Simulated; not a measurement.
**GaH₂ClO₂: a reaction over two bond lengths**

How does the energy of ClGaH₂O₂ change over two coordinates at once? A grid of runs gives the map.

Computed with an electronic-structure code. Level: RKS r2SCAN-D4/def2-SVP.

### Step 1. Reference: GaH₂ClO₂ by itself

Contents of input.yaml:

```yaml
crystal:
  periodic: [false, false, false]
  atoms:
    - { symbol: Ga, position_ang: [-0.628669, 0.406045, -0.589087] }
    - { symbol: O, position_ang: [1.10589, -0.160665, 0.630422] }
    - { symbol: O, position_ang: [-0.447434, -1.30436, -0.85649] }
    - { symbol: H, position_ang: [0.500055, -1.080165, -0.025398] }
    - { symbol: Cl, position_ang: [-1.393773, 2.377747, -0.734972] }
    - { symbol: H, position_ang: [0.863931, -0.238702, 1.575424] }
basis:
  gaussian: { orbitals: def2-SVP }
hamiltonian:
  xc: r2scan
  dispersion: d4
output:
  forces: true
relax:
  f_tol: 0.02
  max_steps: 120
  constraints: [{ distance: [1, 3] }, { distance: [0, 1] }, { distance: [2, 3] }]
  escape_saddle: false
```

Started as:

```
dft run input.yaml --threads 1 --pin off --max-ram 2560MiB --backend cpu --events-out ev --progress --plain --runs-dir out
```

The log of the run, shortened:

```text
Warning: RAYON_NUM_THREADS=1 ignored (pool sized by the plan → 1); use --threads N
[...]
Functional definition: r2SCAN
[...]
952 factors; their error is unknown
[...]
mean field -69011.40471056 eV, -2536.1223455030 hartree, gradient 2.9e-5 eV, S^2 0.000000; 0 other end points of the search recorded, 0 dependent functions left out
[...]
reference -69011.40472068 eV, -2536.1223458749 hartree; 33, 33 occupied and 55, 55 virtual orbitals, 952 factors
relax step   1: F+E_penalty+E_count = -69011.43169007 eV  Δ(F+E_penalty+E_count) = +0.000e0 eV  max|allowed force component| = 5.596e-1 eV/Å  Δτ_max = 0.0000 Å  (29 SCF iters, accepted)
[...]
relax step   3: F+E_penalty+E_count = -69011.44296479 eV  Δ(F+E_penalty+E_count) = -1.686e-3 eV  max|allowed force component| = 3.695e-2 eV/Å  Δτ_max = 0.0106 Å  (32 SCF iters, accepted)
[...]
relax step   4: F+E_penalty+E_count = -69011.44314912 eV  Δ(F+E_penalty+E_count) = -1.843e-4 eV  max|allowed force component| = 1.022e-2 eV/Å  Δτ_max = 0.0041 Å  (33 SCF iters, accepted)
  distance O 1 - H 3 held at 1.281646 Å   reaction = +1.4215e-1 eV/Å
  distance Ga 0 - O 1 held at 2.194780 Å   reaction = +1.4858e0 eV/Å
  distance O 2 - H 3 held at 1.280122 Å   reaction = +5.1540e-1 eV/Å
952 factors; their error is unknown
mean field -69011.41606020 eV, -2536.1227625944 hartree, gradient 1.3e-5 eV, S^2 0.000000; 1 other end points of the search recorded, 0 dependent functions left out
[...]
reference -69011.41607036 eV, -2536.1227629680 hartree; 33, 33 occupied and 55, 55 virtual orbitals, 952 factors
Total energy: -69011.44315929 eV, -2536.1237584675 hartree
Atom 0 at    -0.629973     0.403595    -0.596043 Å, force     1.167538    -0.369855     0.835916 eV/Å
Atom 1 at     1.097903    -0.156368     0.636005 Å, force    -1.241715     0.273992    -0.906786 eV/Å
Atom 2 at    -0.452096    -1.287449    -0.856905 Å, force     0.385497     0.074968     0.329414 eV/Å
Atom 3 at     0.496956    -1.075875    -0.024289 Å, force    -0.317341     0.012845    -0.263381 eV/Å
Atom 4 at    -1.386776     2.358467    -0.734187 Å, force     0.000272     0.001594     0.000732 eV/Å
Atom 5 at     0.873985    -0.242470     1.575318 Å, force     0.005750     0.006455     0.004106 eV/Å
Dipole moment:    -0.208696     0.374944     0.290852 e Å
```

Run time: 28 s. Hardware: 1 thread of Arm Neoverse V2, shared host; peak memory 0.14 GiB.

Energy and force along the way:

```tsv
step	energy from step 1 (eV)	largest force component (eV/Å)
1	0.0000	0.5596
2	-0.0096	0.2905
3	-0.0113	0.0369
4	-0.0115	0.0102
```

Bonds that changed most:

```tsv
bond	before (Å)	after (Å)	change (Å)
Ga1–O3	1.741	1.720	-0.020
Ga1–Cl5	2.120	2.101	-0.019
O2–H6	0.979	0.969	-0.009
Ga1–H4	1.950	1.946	-0.004
Ga1–O2	2.195	2.195	+0.000
```

### Step 2. Plan of the scan

The axes are (1) distance O2–H4 (bond that forms): 7 values from 0.873 to 2.073 Å; (2) distance O3–H4 (bond that breaks): 7 values from 0.873 to 2.373 Å.

Relaxed at each point: all other coordinates. Energies count from a guessed transition structure relaxed with its forming and breaking bonds held. Points are written as (first, second).

Below, 3 of the grid's runs; all are launched alike.

### Step 3. Point (2.073 Å, 1.033 Å)

Contents of input.yaml:

```yaml
crystal:
  periodic: [false, false, false]
  atoms:
    - { symbol: Ga, position_ang: [-0.400603, 0.366733, -0.351535] }
    - { symbol: O, position_ang: [0.752782, -0.138075, 0.919155] }
    - { symbol: O, position_ang: [-0.418097, -1.228795, -1.123215] }
    - { symbol: H, position_ang: [0.247428, -1.621583, -0.437735] }
    - { symbol: Cl, position_ang: [-1.308587, 2.249196, -0.654664] }
    - { symbol: H, position_ang: [1.127075, 0.372423, 1.647893] }
basis:
  gaussian: { orbitals: def2-SVP }
hamiltonian:
  xc: r2scan
  dispersion: d4
output:
  forces: true
relax:
  f_tol: 0.02
  max_steps: 50
  escape_saddle: false
  constraints: [{ distance: [1, 3] }, { distance: [2, 3] }]
scf:
  lower_state_search: "off"
```

Started as:

```
dft run input.yaml --threads 1 --pin off --max-ram 2560MiB --backend cpu --events-out ev --progress --plain --runs-dir out
```

The log of the run, shortened:

```text
Warning: RAYON_NUM_THREADS=1 ignored (pool sized by the plan → 1); use --threads N
[...]
[... 1 set-up line as earlier in the session ...]
[...]
952 factors; their error is unknown
[...]
mean field -69013.11434256 eV, -2536.1851733200 hartree, gradient 4.6e-6 eV, S^2 0.000000; 0 other end points of the search recorded, 0 dependent functions left out
[...]
reference -69013.11435270 eV, -2536.1851736928 hartree; 33, 33 occupied and 55, 55 virtual orbitals, 952 factors
relax step   1: F+E_penalty+E_count = -69013.14190285 eV  Δ(F+E_penalty+E_count) = +0.000e0 eV  max|allowed force component| = 4.524e-1 eV/Å  Δτ_max = 0.0000 Å  (16 SCF iters, accepted)
[...]
relax step   4: F+E_penalty+E_count = -69013.17514415 eV  Δ(F+E_penalty+E_count) = -1.529e-3 eV  max|allowed force component| = 7.011e-2 eV/Å  Δτ_max = 0.0187 Å  (22 SCF iters, accepted)
[...]
relax step   5: F+E_penalty+E_count = -69013.17560883 eV  Δ(F+E_penalty+E_count) = -4.647e-4 eV  max|allowed force component| = 2.537e-3 eV/Å  Δτ_max = 0.0110 Å  (22 SCF iters, accepted)
  distance O 1 - H 3 held at 2.073000 Å   reaction = -7.5679e-1 eV/Å
  distance O 2 - H 3 held at 1.033000 Å   reaction = +1.9832e0 eV/Å
Total energy: -69013.17561890 eV, -2536.1874251839 hartree
Atom 0 at    -0.367792     0.347181    -0.317926 Å, force    -0.000454     0.002537     0.000471 eV/Å
Atom 1 at     0.780043    -0.175887     0.936905 Å, force     0.201302     0.521843     0.508138 eV/Å
Atom 2 at    -0.435517    -1.221015    -1.142520 Å, force     1.277717    -0.747477     1.320914 eV/Å
Atom 3 at     0.229903    -1.610276    -0.454930 Å, force    -1.477573     0.222160    -1.828581 eV/Å
Atom 4 at    -1.289221     2.223961    -0.641235 Å, force     0.001181    -0.000653     0.001120 eV/Å
Atom 5 at     1.082582     0.435934     1.619604 Å, force    -0.002173     0.001590    -0.002062 eV/Å
Dipole moment:     0.204217     0.246751     0.382868 e Å
Checks for a lower state left out: stability, starts, cluster_reference, orbital_swaps, neighbouring_geometries, increment
```

It took 17 s on 1 thread of Arm Neoverse V2, shared host; peak memory 0.12 GiB.

On the map this point reads −167 kJ/mol.

### Step 4. Grid point (1.177 Å, 1.504 Å)

Contents of input.yaml:

```yaml
crystal:
  periodic: [false, false, false]
  atoms:
    - { symbol: Ga, position_ang: [-0.564253, 0.354636, -0.568783] }
    - { symbol: O, position_ang: [0.914892, -0.115131, 0.600261] }
    - { symbol: O, position_ang: [-0.489606, -1.317031, -1.006485] }
    - { symbol: H, position_ang: [0.535928, -1.095842, 0.071185] }
    - { symbol: Cl, position_ang: [-1.333026, 2.312829, -0.663746] }
    - { symbol: H, position_ang: [0.936064, -0.139563, 1.567467] }
basis:
  gaussian: { orbitals: def2-SVP }
hamiltonian:
  xc: r2scan
  dispersion: d4
output:
  forces: true
relax:
  f_tol: 0.02
  max_steps: 50
  escape_saddle: false
  constraints: [{ distance: [1, 3] }, { distance: [2, 3] }]
scf:
  lower_state_search: "off"
```

Started as:

```
dft run input.yaml --threads 1 --pin off --max-ram 2560MiB --backend cpu --events-out ev --progress --plain --runs-dir out
```

The log of the run, shortened:

```text
Warning: RAYON_NUM_THREADS=1 ignored (pool sized by the plan → 1); use --threads N
[...]
[... 1 set-up line as earlier in the session ...]
[...]
952 factors; their error is unknown
[...]
mean field -69011.44595966 eV, -2536.1238613794 hartree, gradient 3.3e-6 eV, S^2 0.000000; 0 other end points of the search recorded, 0 dependent functions left out
[...]
reference -69011.44596974 eV, -2536.1238617498 hartree; 33, 33 occupied and 55, 55 virtual orbitals, 952 factors
relax step   1: F+E_penalty+E_count = -69011.47362575 eV  Δ(F+E_penalty+E_count) = +0.000e0 eV  max|allowed force component| = 5.385e-1 eV/Å  Δτ_max = 0.0000 Å  (18 SCF iters, accepted)
[...]
relax step   7: F+E_penalty+E_count = -69011.50916702 eV  Δ(F+E_penalty+E_count) = -7.827e-4 eV  max|allowed force component| = 8.618e-2 eV/Å  Δτ_max = 0.0123 Å  (23 SCF iters, accepted)
[...]
relax step   8: F+E_penalty+E_count = -69011.50941507 eV  Δ(F+E_penalty+E_count) = -2.481e-4 eV  max|allowed force component| = 1.054e-2 eV/Å  Δτ_max = 0.0052 Å  (24 SCF iters, accepted)
  distance O 1 - H 3 held at 1.177000 Å   reaction = +9.0386e-1 eV/Å
  distance O 2 - H 3 held at 1.504000 Å   reaction = +6.5784e-1 eV/Å
Total energy: -69011.50942522 eV, -2536.1261936958 hartree
Atom 0 at    -0.604662     0.329689    -0.605292 Å, force     0.000227    -0.003909    -0.002698 eV/Å
Atom 1 at     0.962213    -0.089376     0.583342 Å, force    -0.294646    -0.751082    -0.412227 eV/Å
Atom 2 at    -0.493444    -1.340527    -0.957804 Å, force     0.469018     0.125768     0.447925 eV/Å
Atom 3 at     0.580605    -1.072281     0.060271 Å, force    -0.173764     0.632666    -0.041426 eV/Å
Atom 4 at    -1.295049     2.323803    -0.625033 Å, force     0.000453    -0.001512     0.000492 eV/Å
Atom 5 at     0.850337    -0.151408     1.544415 Å, force    -0.001288    -0.001931     0.007934 eV/Å
Dipole moment:     0.081129     0.326154     0.533187 e Å
Checks for a lower state left out: stability, starts, cluster_reference, orbital_swaps, neighbouring_geometries, increment
```

Wall time 29 s (1 thread of Arm Neoverse V2, shared host); peak memory 0.12 GiB.

The steps of the relaxation:

```tsv
step	energy from step 1 (eV)	largest force component (eV/Å)
1	0.0000	0.5385
2	-0.0177	0.3278
3	-0.0293	0.1359
4	-0.0318	0.0684
5	-0.0340	0.0668
6	-0.0348	0.1279
7	-0.0355	0.0862
8	-0.0358	0.0105
```

Bonds that changed most:

```tsv
bond	before (Å)	after (Å)	change (Å)
Ga1–O2	1.943	2.011	+0.068
Ga1–H4	1.930	1.953	+0.023
Ga1–O3	1.730	1.711	-0.019
Ga1–Cl5	2.106	2.110	+0.004
O2–H6	0.968	0.970	+0.002
O2–H4	1.177	1.177	+0.000
```

On the map this point reads −6 kJ/mol.

### Step 5. Point (1.378 Å, 0.873 Å)

Contents of input.yaml:

```yaml
crystal:
  periodic: [false, false, false]
  atoms:
    - { symbol: Ga, position_ang: [-0.492407, 0.399852, -0.454955] }
    - { symbol: O, position_ang: [0.688185, -0.312617, 0.750669] }
    - { symbol: O, position_ang: [-0.237005, -1.282159, -0.915957] }
    - { symbol: H, position_ang: [0.27422, -1.207178, -0.212284] }
    - { symbol: Cl, position_ang: [-1.353788, 2.307508, -0.679653] }
    - { symbol: H, position_ang: [1.120795, 0.094493, 1.51208] }
basis:
  gaussian: { orbitals: def2-SVP }
hamiltonian:
  xc: r2scan
  dispersion: d4
output:
  forces: true
relax:
  f_tol: 0.02
  max_steps: 50
  escape_saddle: false
  constraints: [{ distance: [1, 3] }, { distance: [2, 3] }]
scf:
  lower_state_search: "off"
```

Started as:

```
dft run input.yaml --threads 1 --pin off --max-ram 2560MiB --backend cpu --events-out ev --progress --plain --runs-dir out
```

The log of the run, shortened:

```text
Warning: RAYON_NUM_THREADS=1 ignored (pool sized by the plan → 1); use --threads N
[...]
[... 1 set-up line as earlier in the session ...]
[...]
952 factors; their error is unknown
[...]
mean field -69011.29419086 eV, -2536.1182839789 hartree, gradient 6.5e-6 eV, S^2 0.000000; 0 other end points of the search recorded, 0 dependent functions left out
[...]
reference -69011.29420091 eV, -2536.1182843482 hartree; 33, 33 occupied and 55, 55 virtual orbitals, 952 factors
relax step   1: F+E_penalty+E_count = -69011.32157930 eV  Δ(F+E_penalty+E_count) = +0.000e0 eV  max|allowed force component| = 2.869e-1 eV/Å  Δτ_max = 0.0000 Å  (16 SCF iters, accepted)
[...]
relax step   2: F+E_penalty+E_count = -69011.32537779 eV  Δ(F+E_penalty+E_count) = -3.798e-3 eV  max|allowed force component| = 1.618e-1 eV/Å  Δτ_max = 0.0144 Å  (22 SCF iters, accepted)
[...]
relax step   3: F+E_penalty+E_count = -69011.32715796 eV  Δ(F+E_penalty+E_count) = -1.780e-3 eV  max|allowed force component| = 1.618e-2 eV/Å  Δτ_max = 0.0187 Å  (21 SCF iters, accepted)
  distance O 1 - H 3 held at 1.378000 Å   reaction = -4.7303e0 eV/Å
  distance O 2 - H 3 held at 0.873000 Å   reaction = -1.0491e1 eV/Å
Total energy: -69011.32716799 eV, -2536.1194958660 hartree
Atom 0 at    -0.477133     0.412444    -0.428525 Å, force    -0.008769     0.016182    -0.009075 eV/Å
Atom 1 at     0.693441    -0.323601     0.753458 Å, force     1.466056     3.009655     3.342697 eV/Å
Atom 2 at    -0.243971    -1.269715    -0.920399 Å, force    -6.172344    -0.777820    -8.449804 eV/Å
Atom 3 at     0.269135    -1.205030    -0.217074 Å, force     4.713678    -2.243479     5.115213 eV/Å
Atom 4 at    -1.367194     2.298290    -0.701677 Å, force     0.006728    -0.013559     0.003298 eV/Å
Atom 5 at     1.125722     0.087512     1.514117 Å, force    -0.005349     0.009022    -0.002330 eV/Å
Dipole moment:     0.066595     0.535488     0.341864 e Å
Checks for a lower state left out: stability, starts, cluster_reference, orbital_swaps, neighbouring_geometries, increment
```

Run time: 11 s. Hardware: 1 thread of Arm Neoverse V2, shared host; peak memory 0.12 GiB.

Energy and force along the way:

```tsv
step	energy from step 1 (eV)	largest force component (eV/Å)
1	0.0000	0.2869
2	-0.0038	0.1618
3	-0.0056	0.0162
```

Bond lengths before and after, largest changes first:

```tsv
bond	before (Å)	after (Å)	change (Å)
Ga1–O2	1.832	1.819	-0.013
Ga1–O3	1.763	1.768	+0.005
Ga1–H4	1.797	1.794	-0.003
Ga1–Cl5	2.105	2.103	-0.002
O2–H6	0.966	0.967	+0.001
O3–H4	0.873	0.873	+0.000
```

Energy on the map's scale: 11 kJ/mol.

### Step 6. The map

49 points were computed. Energies in kJ/mol, from a guessed transition structure relaxed with its forming and breaking bonds held:

```tsv
distance O3–H4 (bond that breaks) (Å) ↓, distance O2–H4 (bond that forms) (Å) →	0.873	1.001	1.177	1.378	1.596	1.828	2.073
2.373	20	−12	42	136	220	280	319
2.067	24	−14	30	108	177	225	256
1.777	36	−13	13	68	117	149	167
1.504	70	−1	−6	17	38	50	49
1.253	156	43	−14	−38	−54	−68	−80
1.033	346	154	17	−64	−113	−145	−167
0.873	631	352	139	11	−63	−109	−138
```

The dipole moment (D) at each point:

```csv
"distance O3–H4 (bond that breaks) (Å) ↓, distance O2–H4 (bond that forms) (Å) →",0.873,1.001,1.177,1.378,1.596,1.828,2.073
2.373,4.62,4.54,4.47,4.34,4.06,3.73,3.47
2.067,3.94,3.87,3.84,3.74,3.53,3.33,3.14
1.777,3.37,3.33,3.35,3.25,3.10,2.96,2.73
1.504,2.95,3.02,3.03,2.94,2.84,2.83,2.52
1.253,2.81,2.92,2.97,2.99,2.89,2.64,2.42
1.033,2.87,3.08,3.12,3.01,2.82,2.61,2.40
0.873,3.16,3.24,3.20,3.07,2.88,2.68,2.45
```

### Step 7. What came out

```
               quantity                                                                               value
           lowest point                                                     (2.073 Å, 1.033 Å), −167 kJ/mol
 highest computed point                                     (0.873 Å, 0.873 Å), 798 kJ/mol above the lowest
      dipole moment (D)  2.40 at (2.073 Å, 1.033 Å) to 4.62 at (0.873 Å, 2.373 Å); 2.40 at the lowest point
time for the whole task                                                     20 min on 1 thread, shared host
```

The lowest computed point is at (2.073 Å, 1.033 Å), −167 kJ/mol from a guessed transition structure relaxed with its forming and breaking bonds held. It lies at the edge of the scanned range, so the true minimum may lie outside. The highest computed point, (0.873 Å, 0.873 Å), lies 798 kJ/mol above the lowest. Two valleys reach the map's edge, at (1.001 Å, 2.373 Å) and at (2.073 Å, 1.033 Å). On the interpolated surface the pass between them lies about 3.4 kJ/mol above the first of these points and 160 kJ/mol above the second. The reference is spin-restricted, so regions with a bond pulled apart lie too high.
